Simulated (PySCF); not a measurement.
**I2S2: the SCF solver's settings**

The same problem is solved with other solver options, one edit a run.

The runs use PySCF 2.14.0; each script names its method and basis.

2 further runs of the same task are left out: 1 for a known fault of the program, 1 that didn't finish.

## 1. Where the work starts

I2S2: 4 atoms, charge 0, spin multiplicity 1.

Bond lengths: S1–S2 1.977 Å, S1–I4 2.472 Å, S2–I3 2.472 Å. Angles: S2–S1–I4 109.3°, S1–S2–I3 109.3°.

## 2. The run that the others are compared with

Contents of input.py:

```python
from pyscf import gto, scf, mp

mol = gto.M(
    atom='S -0.6714 -1.3651 -0.7252; S 0.6714 -1.3651 0.7252; I 2.3923 0.343 0.2436; I -2.3923 0.343 -0.2436',
    basis='def2-svp',
    ecp={'I': 'def2-svp'},
    charge=0,
    spin=0,
    symmetry=True,
    verbose=4,
)
mf = scf.RHF(mol)
mf.kernel()
mp.MP2(mf, frozen=18).kernel()
mf.dip_moment()
print('orbital energies (hartree):', mf.mo_energy[..., max(0, mol.nelec[1]-3):mol.nelec[0]+3].round(4))
```

Run with:

```console
$ OMP_NUM_THREADS=1 python input.py
```

The log of this run is left out.

It gives: E(SCF) = -1388.104405 Eh, 14 cycles, E(MP2) − E(SCF) = -0.49351 Eh, μ = 0.32 D (of the SCF density).

## 3. Point-group symmetry off

Variant 1 changes point-group symmetry: on → off.

Changes to input.py since step 2:

```diff
@@ -8,3 +8,2 @@
     spin=0,
-    symmetry=True,
     verbose=4,
```

Run with:

```console
$ OMP_NUM_THREADS=1 python input.py
```

The program printed (excerpt; [...] marks lines left out):

```text
[lines on the frontier levels of each cycle are left out]
PySCF version 2.14.0

[INPUT] verbose = 4
[INPUT] num. atoms = 4
[INPUT] num. electrons = 82
[INPUT] charge = 0
[INPUT] spin (= nelec alpha-beta = 2S) = 0
[INPUT] symmetry False subgroup None
[INPUT] Mole.unit = angstrom
[INPUT] Symbol           X                Y                Z      unit          X                Y                Z       unit  Magmom
[INPUT]  1 S     -0.671400000000  -1.365100000000  -0.725200000000 AA   -1.268762120033  -2.579665132644  -1.370429385535 Bohr   0.0
[INPUT]  2 S      0.671400000000  -1.365100000000   0.725200000000 AA    1.268762120033  -2.579665132644   1.370429385535 Bohr   0.0
[INPUT]  3 I      2.392300000000   0.343000000000   0.243600000000 AA    4.520791807797   0.648176060726   0.460337283944 Bohr   0.0
[INPUT]  4 I     -2.392300000000   0.343000000000  -0.243600000000 AA   -4.520791807797   0.648176060726  -0.460337283944 Bohr   0.0

nuclear repulsion = 424.89285029205
number of shells = 36
number of NR pGTOs = 194
number of NR cGTOs = 88
basis = def2-svp
ecp = {'I': 'def2-svp'}

******** <class 'pyscf.scf.hf.RHF'> ********
method = RHF
initial guess = minao
damping factor = 0
level_shift factor = 0
DIIS = <class 'pyscf.scf.diis.CDIIS'>
diis_start_cycle = 1
diis_space = 8
diis_damp = 0
SCF conv_tol = 1e-09
SCF conv_tol_grad = None
SCF max_cycles = 50
direct_scf = True
direct_scf_tol = 1e-13
Set gradient conv threshold to 3.16228e-05
Initial guess from minao.
init E= -1324.24943914392
cycle= 1 E= -1385.52297588798  delta_E= -61.3  |g|= 3.24  |ddm|= 10.7
cycle= 2 E= -1385.05983780688  delta_E= 0.463  |g|= 2.85  |ddm|= 8.74
cycle= 3 E= -1387.73961460615  delta_E= -2.68  |g|= 0.882  |ddm|=  5.7
cycle= 4 E= -1388.07622254163  delta_E= -0.337  |g|= 0.157  |ddm|= 1.63
cycle= 5 E= -1388.09774769392  delta_E= -0.0215  |g|= 0.075  |ddm|= 0.436
cycle= 6 E= -1388.10314879037  delta_E= -0.0054  |g|= 0.033  |ddm|= 0.234
cycle= 7 E= -1388.10433338607  delta_E= -0.00118  |g|= 0.00699  |ddm|= 0.138
cycle= 8 E= -1388.10439983633  delta_E= -6.65e-05  |g|= 0.00184  |ddm|= 0.0333
cycle= 9 E= -1388.10440462946  delta_E= -4.79e-06  |g|= 0.00052  |ddm|= 0.0094
cycle= 10 E= -1388.1044050111  delta_E= -3.82e-07  |g|= 0.000188  |ddm|= 0.00241
cycle= 11 E= -1388.10440507824  delta_E= -6.71e-08  |g|= 6.78e-05  |ddm|= 0.000973
cycle= 12 E= -1388.10440508698  delta_E= -8.74e-09  |g|= 2.82e-05  |ddm|= 0.000344
cycle= 13 E= -1388.10440508872  delta_E= -1.74e-09  |g|= 8.65e-06  |ddm|= 0.000188
cycle= 14 E= -1388.10440508887  delta_E= -1.49e-10  |g|= 3.51e-06  |ddm|= 5.32e-05
Extra cycle  E= -1388.10440508889  delta_E= -2.02e-11  |g|= 2.12e-06  |ddm|= 1.22e-05
converged SCF energy = -1388.10440508889

******** <class 'pyscf.mp.mp2.RMP2'> ********
nocc = 23, nmo = 70
frozen orbitals 18
E(RMP2) = -1388.59791738969  E_corr = -0.493512300802397
E(SCS-RMP2) = -1388.57469839864  E_corr = -0.470293309752131
E_corr(same-spin) = -0.140678597550861
E_corr(oppo-spin) = -0.352833703251537
Dipole moment(X, Y, Z, Debye): -0.00000,  0.31843,  0.00000
orbital energies (hartree): [-0.3856 -0.3605 -0.3591  0.0009  0.0033  0.1273]
```

Run time: 4 s. Hardware: 1 thread of Arm Neoverse N1, shared host.

Result: E(SCF) = -1388.104405 Eh (no change), 14 cycles, E(MP2) − E(SCF) = -0.49351 Eh, μ = 0.32 D (of the SCF density).

## 4. Convergence threshold 1e-16 hartree

Variant 2 changes convergence threshold: default → 1e-16 hartree.

Changes to input.py since step 2:

```diff
@@ -12,2 +12,3 @@
 mf = scf.RHF(mol)
+mf.conv_tol = 1e-16
 mf.kernel()
```

Run with:

```console
$ OMP_NUM_THREADS=1 python input.py
```

The program printed:

```text
PySCF version 2.14.0

[INPUT] verbose = 4
[INPUT] num. atoms = 4
[INPUT] num. electrons = 82
[INPUT] charge = 0
[INPUT] spin (= nelec alpha-beta = 2S) = 0
[INPUT] symmetry True subgroup None
[INPUT] Mole.unit = angstrom
[INPUT] Symbol           X                Y                Z      unit          X                Y                Z       unit  Magmom
[INPUT]  1 S     -0.671400000000  -1.365100000000  -0.725200000000 AA   -1.268762120033  -2.579665132644  -1.370429385535 Bohr   0.0
[INPUT]  2 S      0.671400000000  -1.365100000000   0.725200000000 AA    1.268762120033  -2.579665132644   1.370429385535 Bohr   0.0
[INPUT]  3 I      2.392300000000   0.343000000000   0.243600000000 AA    4.520791807797   0.648176060726   0.460337283944 Bohr   0.0
[INPUT]  4 I     -2.392300000000   0.343000000000  -0.243600000000 AA   -4.520791807797   0.648176060726  -0.460337283944 Bohr   0.0

nuclear repulsion = 424.89285029205
point group symmetry = C2
symmetry origin: [ 7.07968306e-17 -1.00308854e-01  1.16653869e-17]
symmetry axis x: [0.9919984  0.         0.12625041]
symmetry axis y: [-0.12625041  0.          0.9919984 ]
symmetry axis z: [0. 1. 0.]
num. orbitals of irrep A = 44
num. orbitals of irrep B = 44
number of shells = 36
number of NR pGTOs = 194
number of NR cGTOs = 88
basis = def2-svp
ecp = {'I': 'def2-svp'}

******** <class 'pyscf.scf.hf_symm.SymAdaptedRHF'> ********
method = SymAdaptedRHF
initial guess = minao
damping factor = 0
level_shift factor = 0
DIIS = <class 'pyscf.scf.diis.CDIIS'>
diis_start_cycle = 1
diis_space = 8
diis_damp = 0
SCF conv_tol = 1e-16
SCF conv_tol_grad = None
SCF max_cycles = 50
direct_scf = True
direct_scf_tol = 1e-13
Freeze 0 electrons in irreps []
    82 free electrons in irreps A B
Set gradient conv threshold to 1e-08
Initial guess from minao.
init E= -1324.24943914392
HOMO (A) = -0.981668929429789  LUMO (A) = -0.793056277074989  gap/eV = 5.13241
cycle= 1 E= -1385.52297588798  delta_E= -61.3  |g|= 3.24  |ddm|= 10.7
HOMO (B) = -0.0517261866044656  LUMO (B) = -0.03607820595468  gap/eV = 0.42580
cycle= 2 E= -1385.05983780687  delta_E= 0.463  |g|= 2.85  |ddm|= 8.74
HOMO (A) = -0.165969481484922  LUMO (A) = 0.0571286475509538  gap/eV = 6.07081
cycle= 3 E= -1387.73961460614  delta_E= -2.68  |g|= 0.882  |ddm|=  5.7
HOMO (B) = -0.347779985636163  LUMO (B) = -0.0711136134324875  gap/eV = 7.52848
cycle= 4 E= -1388.07622254163  delta_E= -0.337  |g|= 0.157  |ddm|= 1.63
HOMO (A) = -0.3527537981213  LUMO (B) = -0.0112324246325102  gap/eV = 9.29327
cycle= 5 E= -1388.09774769392  delta_E= -0.0215  |g|= 0.075  |ddm|= 0.436
HOMO (A) = -0.359163215478394  LUMO (B) = -0.00528529752226348  gap/eV = 9.62951
cycle= 6 E= -1388.10314879037  delta_E= -0.0054  |g|= 0.033  |ddm|= 0.234
HOMO (A) = -0.358541302104469  LUMO (B) = 0.000481491728628214  gap/eV = 9.76951
cycle= 7 E= -1388.10433338607  delta_E= -0.00118  |g|= 0.00699  |ddm|= 0.138
HOMO (A) = -0.358974916674552  LUMO (B) = 0.000593961933816445  gap/eV = 9.78437
cycle= 8 E= -1388.10439983633  delta_E= -6.65e-05  |g|= 0.00184  |ddm|= 0.0333
HOMO (A) = -0.359060671425905  LUMO (B) = 0.00081472982270725  gap/eV = 9.79271
cycle= 9 E= -1388.10440462946  delta_E= -4.79e-06  |g|= 0.00052  |ddm|= 0.0094
HOMO (A) = -0.359068123822201  LUMO (B) = 0.000868516388749185  gap/eV = 9.79437
cycle= 10 E= -1388.1044050111  delta_E= -3.82e-07  |g|= 0.000188  |ddm|= 0.00241
HOMO (A) = -0.359060755818843  LUMO (B) = 0.000884977010642274  gap/eV = 9.79462
cycle= 11 E= -1388.10440507824  delta_E= -6.71e-08  |g|= 6.78e-05  |ddm|= 0.000973
HOMO (A) = -0.359066599998107  LUMO (B) = 0.000889562258819865  gap/eV = 9.79491
cycle= 12 E= -1388.10440508698  delta_E= -8.74e-09  |g|= 2.82e-05  |ddm|= 0.000344
HOMO (A) = -0.359066211024  LUMO (B) = 0.000893689787758944  gap/eV = 9.79501
cycle= 13 E= -1388.10440508872  delta_E= -1.74e-09  |g|= 8.65e-06  |ddm|= 0.000188
HOMO (A) = -0.359066291283715  LUMO (B) = 0.000893969694622854  gap/eV = 9.79502
cycle= 14 E= -1388.10440508887  delta_E= -1.51e-10  |g|= 3.51e-06  |ddm|= 5.32e-05
HOMO (A) = -0.359066069100764  LUMO (B) = 0.000893872855598943  gap/eV = 9.79501
cycle= 15 E= -1388.10440508889  delta_E= -1.71e-11  |g|= 1.58e-06  |ddm|= 1.95e-05
HOMO (A) = -0.359065872908232  LUMO (B) = 0.000893967148151376  gap/eV = 9.79501
cycle= 16 E= -1388.10440508888  delta_E= 1.14e-12  |g|= 4.77e-07  |ddm|= 1.12e-05
HOMO (A) = -0.359065854388019  LUMO (B) = 0.000893939134307686  gap/eV = 9.79500
cycle= 17 E= -1388.10440508889  delta_E= -8.64e-12  |g|= 1.85e-07  |ddm|= 2.82e-06
HOMO (A) = -0.359065840053352  LUMO (B) = 0.000893960302427388  gap/eV = 9.79501
cycle= 18 E= -1388.1044050889  delta_E= -3.64e-12  |g|= 7.33e-08  |ddm|= 1.07e-06
HOMO (A) = -0.359065841976167  LUMO (B) = 0.000893964029977212  gap/eV = 9.79501
cycle= 19 E= -1388.1044050889  delta_E= 1.59e-12  |g|= 4.46e-08  |ddm|= 2.62e-07
HOMO (A) = -0.35906584502776  LUMO (B) = 0.000893966876148511  gap/eV = 9.79501
cycle= 20 E= -1388.10440508889  delta_E= 1.14e-12  |g|= 1.99e-08  |ddm|= 2.39e-07
HOMO (A) = -0.35906584520693  LUMO (B) = 0.000893967913739857  gap/eV = 9.79501
cycle= 21 E= -1388.10440508889  delta_E= 2.27e-13  |g|= 1.35e-08  |ddm|= 5.93e-08
HOMO (A) = -0.35906584525693  LUMO (B) = 0.000893967727343181  gap/eV = 9.79501
cycle= 22 E= -1388.1044050889  delta_E= -4.32e-12  |g|= 1.12e-08  |ddm|= 2.62e-08
HOMO (A) = -0.359065845244957  LUMO (B) = 0.000893968136622902  gap/eV = 9.79501
cycle= 23 E= -1388.1044050889  delta_E= -3.18e-12  |g|= 9.01e-09  |ddm|= 1.93e-08
HOMO (A) = -0.359065845140318  LUMO (B) = 0.000893968046874249  gap/eV = 9.79501
cycle= 24 E= -1388.1044050889  delta_E= 6.82e-13  |g|= 9.03e-09  |ddm|= 2.1e-08
HOMO (A) = -0.359065844571569  LUMO (B) = 0.000893968384133359  gap/eV = 9.79501
cycle= 25 E= -1388.10440508889  delta_E= 1.07e-11  |g|= 8.31e-09  |ddm|= 1.63e-08
HOMO (A) = -0.359065844451903  LUMO (B) = 0.000893967701109943  gap/eV = 9.79501
cycle= 26 E= -1388.1044050889  delta_E= -9.32e-12  |g|= 1.32e-08  |ddm|= 7.78e-08
HOMO (A) = -0.359065844594571  LUMO (B) = 0.000893968367464026  gap/eV = 9.79501
cycle= 27 E= -1388.1044050889  delta_E= 2.05e-12  |g|= 9e-09  |ddm|= 4.18e-08
HOMO (A) = -0.359065844742083  LUMO (B) = 0.000893968695997671  gap/eV = 9.79501
cycle= 28 E= -1388.1044050889  delta_E= 1.82e-12  |g|= 6.49e-09  |ddm|= 2.47e-08
HOMO (A) = -0.359065844840348  LUMO (B) = 0.000893968705838688  gap/eV = 9.79501
cycle= 29 E= -1388.1044050889  delta_E= -9.09e-13  |g|= 5.56e-09  |ddm|= 8.12e-09
HOMO (A) = -0.359065844901066  LUMO (B) = 0.000893968674667178  gap/eV = 9.79501
cycle= 30 E= -1388.1044050889  delta_E= -7.05e-12  |g|= 5.07e-09  |ddm|= 4.31e-09
HOMO (A) = -0.359065844955892  LUMO (B) = 0.000893968656917821  gap/eV = 9.79501
cycle= 31 E= -1388.10440508889  delta_E= 1.09e-11  |g|= 4.71e-09  |ddm|= 3.25e-09
HOMO (A) = -0.359065844990855  LUMO (B) = 0.000893968636447084  gap/eV = 9.79501
cycle= 32 E= -1388.1044050889  delta_E= -5.91e-12  |g|= 4.5e-09  |ddm|= 2.12e-09
HOMO (A) = -0.359065845049397  LUMO (B) = 0.000893968596855643  gap/eV = 9.79501
cycle= 33 E= -1388.1044050889  delta_E= -1.36e-12  |g|= 4.31e-09  |ddm|= 1.92e-09
HOMO (A) = -0.359065845099646  LUMO (B) = 0.000893968596386685  gap/eV = 9.79501
cycle= 34 E= -1388.1044050889  delta_E= -1.14e-12  |g|= 4.12e-09  |ddm|= 2.45e-09
HOMO (A) = -0.359065845125439  LUMO (B) = 0.000893968690554914  gap/eV = 9.79501
cycle= 35 E= -1388.1044050889  delta_E= 4.55e-12  |g|= 3.4e-09  |ddm|= 6.8e-09
HOMO (A) = -0.359065845139554  LUMO (B) = 0.000893968746161988  gap/eV = 9.79501
cycle= 36 E= -1388.1044050889  delta_E= -4.55e-12  |g|= 2.96e-09  |ddm|= 4.06e-09
HOMO (A) = -0.359065845145396  LUMO (B) = 0.000893968780133036  gap/eV = 9.79501
cycle= 37 E= -1388.10440508889  delta_E= 6.37e-12  |g|= 2.69e-09  |ddm|= 2.45e-09
HOMO (A) = -0.359065845152592  LUMO (B) = 0.000893968805847578  gap/eV = 9.79501
cycle= 38 E= -1388.1044050889  delta_E= -6.82e-13  |g|= 2.48e-09  |ddm|= 2e-09
HOMO (A) = -0.359065845161711  LUMO (B) = 0.000893968828044933  gap/eV = 9.79501
cycle= 39 E= -1388.1044050889  delta_E= -2.73e-12  |g|= 2.28e-09  |ddm|= 1.82e-09
HOMO (A) = -0.359065845172932  LUMO (B) = 0.000893968846163773  gap/eV = 9.79501
cycle= 40 E= -1388.1044050889  delta_E=    0  |g|= 2.09e-09  |ddm|= 1.72e-09
HOMO (A) = -0.359065845230387  LUMO (B) = 0.000893968903334041  gap/eV = 9.79501
Extra cycle  E= -1388.10440508889  delta_E= 4.55e-12  |g|= 1.33e-09  |ddm|= 7.24e-09
converged SCF energy = -1388.10440508889

******** <class 'pyscf.mp.mp2.RMP2'> ********
nocc = 23, nmo = 70
frozen orbitals 18
E(RMP2) = -1388.59791742475  E_corr = -0.493512335853594
E(SCS-RMP2) = -1388.57469842648  E_corr = -0.470293337587256
E_corr(same-spin) = -0.140678613965836
E_corr(oppo-spin) = -0.352833721887759
Dipole moment(X, Y, Z, Debye):  0.00000,  0.31842, -0.00000
orbital energies (hartree): [-0.3856 -0.3605 -0.3591  0.0009  0.0033  0.1273]
```

It took 5.4 s on 1 thread of Arm Neoverse N1, shared host.

Result: E(SCF) = -1388.104405 Eh (no change), 40 cycles, E(MP2) − E(SCF) = -0.49351 Eh, μ = 0.32 D (of the SCF density).

## 5. Initial guess chk

Variant 3 changes initial guess: minao → chk.

Changes to input.py since step 2:

```diff
@@ -12,2 +12,3 @@
 mf = scf.RHF(mol)
+mf.init_guess = 'chk'
 mf.kernel()
```

Run with:

```console
$ OMP_NUM_THREADS=1 python input.py
```

The program printed:

```text
PySCF version 2.14.0

[INPUT] verbose = 4
[INPUT] num. atoms = 4
[INPUT] num. electrons = 82
[INPUT] charge = 0
[INPUT] spin (= nelec alpha-beta = 2S) = 0
[INPUT] symmetry True subgroup None
[INPUT] Mole.unit = angstrom
[INPUT] Symbol           X                Y                Z      unit          X                Y                Z       unit  Magmom
[INPUT]  1 S     -0.671400000000  -1.365100000000  -0.725200000000 AA   -1.268762120033  -2.579665132644  -1.370429385535 Bohr   0.0
[INPUT]  2 S      0.671400000000  -1.365100000000   0.725200000000 AA    1.268762120033  -2.579665132644   1.370429385535 Bohr   0.0
[INPUT]  3 I      2.392300000000   0.343000000000   0.243600000000 AA    4.520791807797   0.648176060726   0.460337283944 Bohr   0.0
[INPUT]  4 I     -2.392300000000   0.343000000000  -0.243600000000 AA   -4.520791807797   0.648176060726  -0.460337283944 Bohr   0.0

nuclear repulsion = 424.89285029205
point group symmetry = C2
symmetry origin: [ 7.07968306e-17 -1.00308854e-01  1.16653869e-17]
symmetry axis x: [0.9919984  0.         0.12625041]
symmetry axis y: [-0.12625041  0.          0.9919984 ]
symmetry axis z: [0. 1. 0.]
num. orbitals of irrep A = 44
num. orbitals of irrep B = 44
number of shells = 36
number of NR pGTOs = 194
number of NR cGTOs = 88
basis = def2-svp
ecp = {'I': 'def2-svp'}

******** <class 'pyscf.scf.hf_symm.SymAdaptedRHF'> ********
method = SymAdaptedRHF
initial guess = chk
damping factor = 0
level_shift factor = 0
DIIS = <class 'pyscf.scf.diis.CDIIS'>
diis_start_cycle = 1
diis_space = 8
diis_damp = 0
SCF conv_tol = 1e-09
SCF conv_tol_grad = None
SCF max_cycles = 50
direct_scf = True
direct_scf_tol = 1e-13
Freeze 0 electrons in irreps []
    82 free electrons in irreps A B
Set gradient conv threshold to 3.16228e-05

Initial guess from minao.
init E= -1324.24943914392
HOMO (A) = -0.981668929429789  LUMO (A) = -0.793056277074989  gap/eV = 5.13241
cycle= 1 E= -1385.52297588798  delta_E= -61.3  |g|= 3.24  |ddm|= 10.7
HOMO (B) = -0.0517261866044656  LUMO (B) = -0.03607820595468  gap/eV = 0.42580
cycle= 2 E= -1385.05983780687  delta_E= 0.463  |g|= 2.85  |ddm|= 8.74
HOMO (A) = -0.165969481484922  LUMO (A) = 0.0571286475509538  gap/eV = 6.07081
cycle= 3 E= -1387.73961460614  delta_E= -2.68  |g|= 0.882  |ddm|=  5.7
HOMO (B) = -0.347779985636163  LUMO (B) = -0.0711136134324875  gap/eV = 7.52848
cycle= 4 E= -1388.07622254163  delta_E= -0.337  |g|= 0.157  |ddm|= 1.63
HOMO (A) = -0.3527537981213  LUMO (B) = -0.0112324246325102  gap/eV = 9.29327
cycle= 5 E= -1388.09774769392  delta_E= -0.0215  |g|= 0.075  |ddm|= 0.436
HOMO (A) = -0.359163215478394  LUMO (B) = -0.00528529752226348  gap/eV = 9.62951
cycle= 6 E= -1388.10314879037  delta_E= -0.0054  |g|= 0.033  |ddm|= 0.234
HOMO (A) = -0.358541302104469  LUMO (B) = 0.000481491728628214  gap/eV = 9.76951
cycle= 7 E= -1388.10433338607  delta_E= -0.00118  |g|= 0.00699  |ddm|= 0.138
HOMO (A) = -0.358974916674552  LUMO (B) = 0.000593961933816445  gap/eV = 9.78437
cycle= 8 E= -1388.10439983633  delta_E= -6.65e-05  |g|= 0.00184  |ddm|= 0.0333
HOMO (A) = -0.359060671425905  LUMO (B) = 0.00081472982270725  gap/eV = 9.79271
cycle= 9 E= -1388.10440462946  delta_E= -4.79e-06  |g|= 0.00052  |ddm|= 0.0094
HOMO (A) = -0.359068123822201  LUMO (B) = 0.000868516388749185  gap/eV = 9.79437
cycle= 10 E= -1388.1044050111  delta_E= -3.82e-07  |g|= 0.000188  |ddm|= 0.00241
HOMO (A) = -0.359060755818843  LUMO (B) = 0.000884977010642274  gap/eV = 9.79462
cycle= 11 E= -1388.10440507824  delta_E= -6.71e-08  |g|= 6.78e-05  |ddm|= 0.000973
HOMO (A) = -0.359066599998107  LUMO (B) = 0.000889562258819865  gap/eV = 9.79491
cycle= 12 E= -1388.10440508698  delta_E= -8.74e-09  |g|= 2.82e-05  |ddm|= 0.000344
HOMO (A) = -0.359066211024  LUMO (B) = 0.000893689787758944  gap/eV = 9.79501
cycle= 13 E= -1388.10440508872  delta_E= -1.74e-09  |g|= 8.65e-06  |ddm|= 0.000188
HOMO (A) = -0.359066291283715  LUMO (B) = 0.000893969694622854  gap/eV = 9.79502
cycle= 14 E= -1388.10440508887  delta_E= -1.51e-10  |g|= 3.51e-06  |ddm|= 5.32e-05
HOMO (A) = -0.359066114836904  LUMO (B) = 0.00089390008579926  gap/eV = 9.79501
Extra cycle  E= -1388.10440508888  delta_E= -1.34e-11  |g|= 2.12e-06  |ddm|= 1.22e-05
converged SCF energy = -1388.10440508888

******** <class 'pyscf.mp.mp2.RMP2'> ********
nocc = 23, nmo = 70
frozen orbitals 18
E(RMP2) = -1388.59791738968  E_corr = -0.493512300802401
E(SCS-RMP2) = -1388.57469839863  E_corr = -0.470293309752134
E_corr(same-spin) = -0.140678597550862
E_corr(oppo-spin) = -0.352833703251539
Dipole moment(X, Y, Z, Debye):  0.00000,  0.31843,  0.00000
orbital energies (hartree): [-0.3856 -0.3605 -0.3591  0.0009  0.0033  0.1273]
```

Wall time 4 s (1 thread of Arm Neoverse N1, shared host).

This run: E(SCF) = -1388.104405 Eh (no change), 14 cycles, E(MP2) − E(SCF) = -0.49351 Eh, μ = 0.32 D (of the SCF density).

## 6. Comparison

| run | E(SCF) (hartree) | from base (eV) | cycles | gap (eV) | SCF dipole (D) | after the SCF |
| --- | --- | --- | --- | --- | --- | --- |
| base | -1388.104405 | 0 | 14 | 9.80 | 0.32 | MP2 correlation -13.429 eV, core frozen |
| point-group symmetry off | -1388.104405 | 0.0000 | 14 | 9.80 | 0.32 | MP2 correlation -13.429 eV, core frozen |
| convergence threshold 1e-16 hartree | -1388.104405 | 0.0000 | 40 | 9.80 | 0.32 | MP2 correlation -13.429 eV, core frozen |
| initial guess chk | -1388.104405 | 0.0000 | 14 | 9.80 | 0.32 | MP2 correlation -13.429 eV, core frozen |

Wall time on 1 thread of Arm Neoverse N1, shared host, start-up included: base 4.1 s; point-group symmetry off 4 s; convergence threshold 1e-16 hartree 5.4 s; initial guess chk 4 s.

Distance from each run's final energy (log10 hartree) by cycle:

| run | cycle 1 | cycle 2 | cycle 3 | cycle 5 | cycle 8 | cycle 12 |
| --- | --- | --- | --- | --- | --- | --- |
| base | 0.4 | 0.5 | -0.4 | -2.2 | -5.3 | -8.7 |
| point-group symmetry off | 0.4 | 0.5 | -0.4 | -2.2 | -5.3 | -8.7 |
| convergence threshold 1e-16 hartree | 0.4 | 0.5 | -0.4 | -2.2 | -5.3 | -8.7 |
| initial guess chk | 0.4 | 0.5 | -0.4 | -2.2 | -5.3 | -8.7 |

What this shows: With point-group symmetry off or convergence threshold 1e-16 hartree or initial guess chk the SCF ends at the base energy. PySCF falls back to minao for a guess that it doesn't know or can't read, so that run repeats the base. With point-group symmetry off, initial guess chk the path hardly changes: 14 cycles against 14.
